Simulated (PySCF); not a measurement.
# SbS⁻ (triplet): changing the method, part 2 of 2

PySCF 2.14.0; each run moves one setting of the base script, with the edits that it forces. Earlier steps stand in the parts before.

## Step 6: Bp86

Variant 4 changes functional: wb97x → bp86.

Contents of input.py:

```python
from pyscf import gto, dft
from pyscf.geomopt.geometric_solver import optimize

mol = gto.M(
    atom='Sb 0 0 0; S 0 0 2.573',
    basis='lanl2dz',
    ecp={'Sb': 'lanl2dz', 'S': 'lanl2dz'},
    charge=-1,
    spin=2,
    verbose=3,
)
mf = dft.ROKS(mol, xc='bp86')
mf.kernel()
g = mf.nuc_grad_method()
g.grid_response = True
mol_eq = optimize(g.as_scanner(), maxsteps=30)
print('optimised geometry (angstrom)')
print(mol_eq.tostring('raw'))
print('orbital energies (hartree):', mf.mo_energy[..., max(0, mol.nelec[1]-3):mol.nelec[0]+3].round(4))
```

Started as:

```bash
> python input.py
```

What it wrote:

```text
converged SCF energy = -15.6266289241659
input.py

Current date and time:

#|     Arguments passed to driver run_optimizer():      |#
logIni                    <dir>
maxiter                   30
----------------------------------------------------------
Custom engine selected.
Bonds will be generated from interatomic distances less than 1.20 times sum of covalent radii
6 internal coordinates being used (instead of 6 Cartesians)
Internal coordinate system (atoms numbered from 1):
Distance 1-2
Translation-X 1-2
Translation-Y 1-2
Translation-Z 1-2
Rotation-A 1-2
Rotation-B 1-2
Rotation-C 1-2
> ===== Optimization Info: ====
> Job type: Energy minimization
> Maximum number of optimization cycles: 30
> Initial / maximum trust radius (Angstrom): 0.100 / 0.300
> Convergence Criteria:
> Will converge when all 5 criteria are reached:
>  |Delta-E| < 1.00e-06
>  RMS-Grad  < 3.00e-04
>  Max-Grad  < 4.50e-04
>  RMS-Disp  < 1.20e-03
>  Max-Disp  < 1.80e-03
> === End Optimization Info ===

Geometry optimization cycle 1
Cartesian coordinates (Angstrom)
 Atom        New coordinates             dX        dY        dZ
  Sb   0.000000   0.000000   0.000000    0.000000  0.000000  0.000000
   S   0.000000   0.000000   2.573000    0.000000  0.000000  0.000000

WARN: Mole.unit (angstrom) is changed to Bohr

converged SCF energy = -15.6266289184155
--------------- ROKS_Scanner gradients ---------------
         x                y                z
0 Sb     0.0000000000     0.0000000000    -0.0201273451
1 S    -0.0000000000    -0.0000000000     0.0201273451
----------------------------------------------
cycle 1: E = -15.6266289184  dE = -15.6266  norm(grad) = 0.0284644
Step    0 : Gradient = 2.013e-02/2.013e-02 (rms/max) Energy = -15.6266289184
Hessian Eigenvalues: 5.00000e-02 5.00000e-02 5.00000e-02 ... 5.00000e-02 5.00000e-02 7.94779e-02

Geometry optimization cycle 2
Cartesian coordinates (Angstrom)
 Atom        New coordinates             dX        dY        dZ
  Sb  -0.000000  -0.000000   0.067006   -0.000000 -0.000000  0.067006
   S   0.000000   0.000000   2.505994    0.000000  0.000000 -0.067006
converged SCF energy = -15.6288273595432
--------------- ROKS_Scanner gradients ---------------
         x                y                z
0 Sb     0.0000000000     0.0000000000     0.0049449569
1 S    -0.0000000000    -0.0000000000    -0.0049449569
----------------------------------------------
cycle 2: E = -15.6288273595  dE = -0.00219844  norm(grad) = 0.00699323
Step    1 : Displace = 6.701e-02/6.701e-02 (rms/max) Trust = 1.000e-01 (=) Grad = 4.945e-03/4.945e-03 (rms/max) E (change) = -15.6288273595 (-2.198e-03) Quality = 0.863
Hessian Eigenvalues: 5.00000e-02 5.00000e-02 5.00000e-02 ... 5.00000e-02 5.00000e-02 9.90043e-02

Geometry optimization cycle 3
Cartesian coordinates (Angstrom)
 Atom        New coordinates             dX        dY        dZ
  Sb  -0.000000  -0.000000   0.053790   -0.000000 -0.000000 -0.013215
   S   0.000000   0.000000   2.519210    0.000000  0.000000  0.013215
converged SCF energy = -15.6289213083093
--------------- ROKS_Scanner gradients ---------------
         x                y                z
0 Sb    -0.0000000000    -0.0000000000    -0.0010830364
1 S     0.0000000000     0.0000000000     0.0010830364
----------------------------------------------
cycle 3: E = -15.6289213083  dE = -9.39488e-05  norm(grad) = 0.00153164
Step    2 : Displace = 1.322e-02/1.322e-02 (rms/max) Trust = 1.414e-01 (+) Grad = 1.083e-03/1.083e-03 (rms/max) E (change) = -15.6289213083 (-9.395e-05) Quality = 0.761
Hessian Eigenvalues: 5.00000e-02 5.00000e-02 5.00000e-02 ... 5.00000e-02 5.00000e-02 1.20688e-01

Geometry optimization cycle 4
Cartesian coordinates (Angstrom)
 Atom        New coordinates             dX        dY        dZ
  Sb  -0.000000  -0.000000   0.056165    0.000000  0.000000  0.002374
   S   0.000000   0.000000   2.516835   -0.000000 -0.000000 -0.002374
converged SCF energy = -15.6289263758054
--------------- ROKS_Scanner gradients ---------------
         x                y                z
0 Sb    -0.0000000000    -0.0000000000    -0.0000450498
1 S     0.0000000000     0.0000000000     0.0000450498
----------------------------------------------
cycle 4: E = -15.6289263758  dE = -5.0675e-06  norm(grad) = 6.37101e-05
Step    3 : Displace = 2.374e-03/2.374e-03 (rms/max) Trust = 2.000e-01 (+) Grad = 4.505e-05/4.505e-05 (rms/max) E (change) = -15.6289263758 (-5.067e-06) Quality = 1.043
Hessian Eigenvalues: 5.00000e-02 5.00000e-02 5.00000e-02 ... 5.00000e-02 5.00000e-02 1.15668e-01

Geometry optimization cycle 5
Cartesian coordinates (Angstrom)
 Atom        New coordinates             dX        dY        dZ
  Sb   0.000000  -0.000000   0.056268    0.000000  0.000000  0.000103
   S  -0.000000   0.000000   2.516732   -0.000000 -0.000000 -0.000103
converged SCF energy = -15.6289263841854
--------------- ROKS_Scanner gradients ---------------
         x                y                z
0 Sb     0.0000000000     0.0000000000     0.0000021031
1 S    -0.0000000000    -0.0000000000    -0.0000021031
----------------------------------------------
cycle 5: E = -15.6289263842  dE = -8.37997e-09  norm(grad) = 2.97423e-06
Step    4 : Displace = 1.031e-04/1.031e-04 (rms/max) Trust = 2.828e-01 (+) Grad = 2.103e-06/2.103e-06 (rms/max) E (change) = -15.6289263842 (-8.380e-09) Quality = 0.955
Hessian Eigenvalues: 5.00000e-02 5.00000e-02 5.00000e-02 ... 5.00000e-02 5.00000e-02 1.15668e-01
Converged! =D

    #| If this code has benefited your research, please support us by citing: |#
    #| Wang, L.-P.; Song, C.C. (2016) "Geometry optimization made simple with |#
    #| translation and rotation coordinates", J. Chem, Phys. 144, 214108.     |#
    #|                                     |#
optimised geometry (angstrom)
Sb          0.00000000       -0.00000000        0.05626770
S          -0.00000000        0.00000000        2.51673230
orbital energies (hartree): [-0.05   -0.0148 -0.0148  0.0504  0.0504  0.1243  0.443   0.4572]
```

Run time: 4.5 s. Hardware: 1 thread, shared host.

Outcome: at the starting geometry E(SCF) = -15.626629 Eh, optimised bond 2.460 Å in 5 steps; the optimisation lowers the energy by 0.063 eV.

Relaxation path:

```tsv
step	energy from step 1 (hartree)
1	0.000000
2	-0.002198
3	-0.002292
4	-0.002297
5	-0.002297
```

The bond:

```tsv
bond	before (Å)	after (Å)	change (Å)
Sb1–S2	2.573	2.460	-0.113
```

## Step 7: Comparison

What follows sums up all 2 parts.

```tsv
run	E(SCF) (hartree)	from base (eV)	after the SCF
base	-15.538097	0	bond 2.395 Å, -0.185 eV
0.5*hf+0.5*b88,lyp	-15.472294	not comparable	bond 2.414 Å, -0.140 eV
wb97	-15.523816	not comparable	bond 2.388 Å, -0.206 eV
SCF alone	-15.538097	0.0000	n/a
bp86	-15.626629	not comparable	bond 2.460 Å, -0.063 eV
```

SCF columns refer to the geometry typed in the script.

Wall time on 1 thread, shared host, start-up included: base 5.5 s; 0.5*hf+0.5*b88,lyp 4.8 s; wb97 5.4 s; SCF alone 1.4 s; bp86 4.5 s.

Total energies of different functionals can't be compared with each other; differences within one functional can.
